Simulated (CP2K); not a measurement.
# PM3 run of CH7PSeSi (SMILES C[Se][SiH2]P)

Aim: the energy change on altering one bond length of CH7PSeSi at PM3, from 2 runs. 

The results are computed with CP2K 2026.2.

1 further run of the same task is left out (it didn't finish).

### 1 Starting point

The species is CH7PSeSi (11 atoms), meant as a singlet with charge 0. SMILES: `C[Se][SiH2]P`. Geometry: a rough force-field guess. This is one conformer, not always the lowest.

Bond lengths: C1–Se2 1.922 Å, Se2–Si3 2.299 Å, Si3–P4 2.285 Å, C1–H5 1.082 Å, C1–H6 1.170 Å, C1–H7 1.139 Å, Si3–H8 1.434 Å, Si3–H9 1.419 Å, P4–H10 1.486 Å, P4–H11 1.447 Å. Some angles: C1–Se2–Si3 92.0°, Se2–Si3–P4 107.2°, Se2–C1–H5 114.3°, Se2–C1–H6 109.4°, Se2–C1–H7 110.1°, Se2–Si3–H8 108.2°, Se2–Si3–H9 108.5°, P4–Si3–H8 108.2°, P4–Si3–H9 111.8°, Si3–P4–H10 89.3°.

### 2 A single-point energy at PM3

mol.inp reads:

```
&force_eval
    method QUICKSTEP
    &dft
        &qs
            method PM3
            eps_default 1.0E-10
            &se
                &coulomb
                    cutoff [angstrom] 50
                    rc_range [angstrom] 0
                &end coulomb
                &exchange
                    cutoff [angstrom] 50
                    rc_range [angstrom] 0
                &end exchange
            &end se
        &end qs
        &poisson
            periodic NONE
            poisson_solver ANALYTIC
        &end poisson
        &scf
            scf_guess ATOMIC
            eps_scf 1.0E-06
            max_scf 30
            &ot
                minimizer CG
                preconditioner FULL_ALL
            &end ot
            &outer_scf
                eps_scf 1.0E-06
                max_scf 8
            &end outer_scf
        &end scf
        ! extra output
        &print
            &moments
                periodic F
                reference COM
                max_moment 1
            &end moments
            &mo_cubes
                nlumo 5
                nhomo -1
                write_cube F
            &end mo_cubes
            &hirshfeld OFF
            &end hirshfeld
        &end print
    &end dft
    &subsys
        &cell
            abc 11.3 13.6 11.3
            periodic NONE
        &end cell
        &coord
            UNIT bohr
            C      0.6353259     3.7019735     0.6653726
            Se    -0.2571917     1.2863366     3.2257625
            Si    -1.5832125    -1.5953068     0.2558689
            P      1.9082454    -2.8527306    -1.9520871
            H      2.0539433     3.0435929    -0.6530893
            H     -1.1720081     4.2545294    -0.4835809
            H      1.2708408     5.5455903     1.5762206
            H     -2.5826887    -3.7511064     1.5575123
            H     -3.3935702    -0.4138500    -1.3292334
            H      0.4316134    -5.0030499    -2.9914365
            H      2.8122904    -4.3236934     0.1678077
        &end coord
        &topology
            &center_coordinates
            &end center_coordinates
        &end topology
    &end subsys
&end force_eval

&global
    project mol
    run_type ENERGY
    print_level MEDIUM
&end global
```

Command:

```console
$ OMP_NUM_THREADS=1 cp2k.psmp mol.inp > mol.out
```

What it wrote, cut to the lines that bear on the results:

```text
CP2K| version string:                                       CP2K version 2026.2
[...]
 GLOBAL| Method name                                                        CP2K
[...]
 GLOBAL| Run type                                                         ENERGY
[...]
                             - Atoms:                                         11
[...]
                             - Spherical basis functions:                     23
[...]
 Number of electrons:                                                         26
[...]
     1 OT CG       0.15E+00    0.0     0.28145393       -18.8481021939 -1.88E+01
[...]
     7 OT CG       0.39E+00    0.0     0.00000028       -22.5906334825 -6.97E-11
  *** SCF run converged in     7 steps ***
  Core-core repulsion energy [eV]:                           1308.73504098405488
  Core Hamiltonian energy [eV]:                              -903.86192478712996
  Two-electron integral energy [eV]:                        -2039.19103090577528
  Electronic energy [eV]:                                   -1923.45744024001738
  Total energy [eV]:                                         -614.72239925596273
  Atomic reference energy [eV]:                               614.82328000432676
  Heat of formation [kcal/mol]:                                 2.32636550728213
[...]
 SE_DIPOLE| Moment [Debye]          0.81929766       0.80779847       1.29661966
 SE_DIPOLE| Derivative [a.u.]       0.00000000       0.00000000       0.00000000
 *** WARNING in qs_scf_post_se.F:140 :: Printing of MO cube files not ***
 *** implemented for Semi-Empirical method.                           ***
 ENERGY| Total FORCE_EVAL ( QS ) energy [hartree]            -22.590633482532418
[...]
```

Run time: 1 s. Hardware: 1 thread of Arm Neoverse N1, shared host; peak memory 0.14 GiB.

### 3 The distorted shape at the same level

calc.inp reads:

```
&FORCE_EVAL
 METHOD QUICKSTEP
 &DFT
  CHARGE 0
  MULTIPLICITY 1
  ! Quickstep
  &QS
   METHOD PM3
   EPS_DEFAULT 1.0E-10
   &SE
    &COULOMB
     CUTOFF [angstrom] 50
     RC_RANGE [angstrom] 0
    &END
    &EXCHANGE
     CUTOFF [angstrom] 50
     RC_RANGE [angstrom] 0
    &END
   &END
  &END
  ! no periodic images
  &POISSON
   PERIODIC NONE
   POISSON_SOLVER ANALYTIC
  &END
  &SCF
   SCF_GUESS ATOMIC
   EPS_SCF 1.0E-06
   MAX_SCF 30
   &OT ON
    MINIMIZER CG
    PRECONDITIONER FULL_ALL
   &END
   &OUTER_SCF
    EPS_SCF 1.0E-06
    MAX_SCF 8
   &END
  &END
  ! extra output
  &PRINT
   &MOMENTS
    PERIODIC F
    REFERENCE COM
    MAX_MOMENT 1
   &END
   &MO_CUBES
    NLUMO 5
    NHOMO -1
    WRITE_CUBE F
   &END
   &HIRSHFELD OFF
   &END
  &END
 &END
 ! structure
 &SUBSYS
  &CELL
   ABC [angstrom] 11.2 13.6 11.3
   PERIODIC NONE
  &END
  &COORD
   UNIT bohr
   C      0.7257380     3.5548640     0.8773809
   Se    -0.1667797     1.1392271     3.4377709
   Si    -1.4928005    -1.7424163     0.4678773
   P      1.9986575    -2.9998401    -1.7400787
   H      2.1443554     2.8964834    -0.4410810
   H     -1.0815961     4.1074199    -0.2715725
   H      1.3612529     5.3984808     1.7882289
   H     -2.4922766    -3.8982159     1.7695206
   H     -3.3031581    -0.5609595    -1.1172250
   H      0.5220255    -5.1501594    -2.7794281
   H      2.8122904    -4.3236934     0.1678077
  &END
  &TOPOLOGY
   &CENTER_COORDINATES
   &END
  &END
 &END
&END

&GLOBAL
 PROJECT_NAME calc
 RUN_TYPE ENERGY
 PRINT_LEVEL MEDIUM
&END
```

Command:

```console
$ OMP_NUM_THREADS=1 cp2k.psmp -i calc.inp -o calc.out
```

What it wrote, cut to the lines that bear on the results:

```text
CP2K| version string:                                       CP2K version 2026.2
[...]
 GLOBAL| Method name                                                        CP2K
[...]
 GLOBAL| Run type                                                         ENERGY
[...]
                             - Atoms:                                         11
[...]
                             - Spherical basis functions:                     23
[...]
 Number of electrons:                                                         26
[...]
     1 OT CG       0.15E+00    0.0     0.28091608       -18.8181451989 -1.88E+01
[...]
     6 OT CG       0.41E+00    0.0     0.00000072       -22.5919008488 -5.75E-10
  *** SCF run converged in     6 steps ***
  Core-core repulsion energy [eV]:                           1312.68515102049605
  Core Hamiltonian energy [eV]:                              -903.82936409416243
  Two-electron integral energy [eV]:                        -2047.22534594570766
  Electronic energy [eV]:                                   -1927.44203706701614
  Total energy [eV]:                                         -614.75688604652021
  Atomic reference energy [eV]:                               614.82328000432676
  Heat of formation [kcal/mol]:                                 1.53108116105224
[...]
 SE_DIPOLE| Moment [Debye]          0.66289859       0.85719667       1.30426918
 SE_DIPOLE| Derivative [a.u.]       0.00000000       0.00000000       0.00000000
 *** WARNING in qs_scf_post_se.F:140 :: Printing of MO cube files not ***
 *** implemented for Semi-Empirical method.                           ***
 ENERGY| Total FORCE_EVAL ( QS ) energy [hartree]            -22.591900848820707
[...]
```

Wall time 1 s (1 thread of Arm Neoverse N1, shared host); peak memory 0.14 GiB.

### 4 Results

At PM3:

```
                                                          quantity         value
                                         first shape: total energy  -22.59063 Eh
                                        first shape: dipole moment        1.73 D
                                    first shape: heat of formation  2.3 kcal/mol
                                     distorted shape: total energy  -22.59190 Eh
                                    distorted shape: dipole moment        1.70 D
                                distorted shape: heat of formation  1.5 kcal/mol
energy change with the P4–H11 bond shortened from 1.447 to 1.302 Å     -0.034 eV
```

With the P4–H11 bond shortened from 1.447 to 1.302 Å the energy falls by 0.03 eV (0.8 kcal/mol). The first shape isn't relaxed at this level, so the change isn't measured from a minimum.
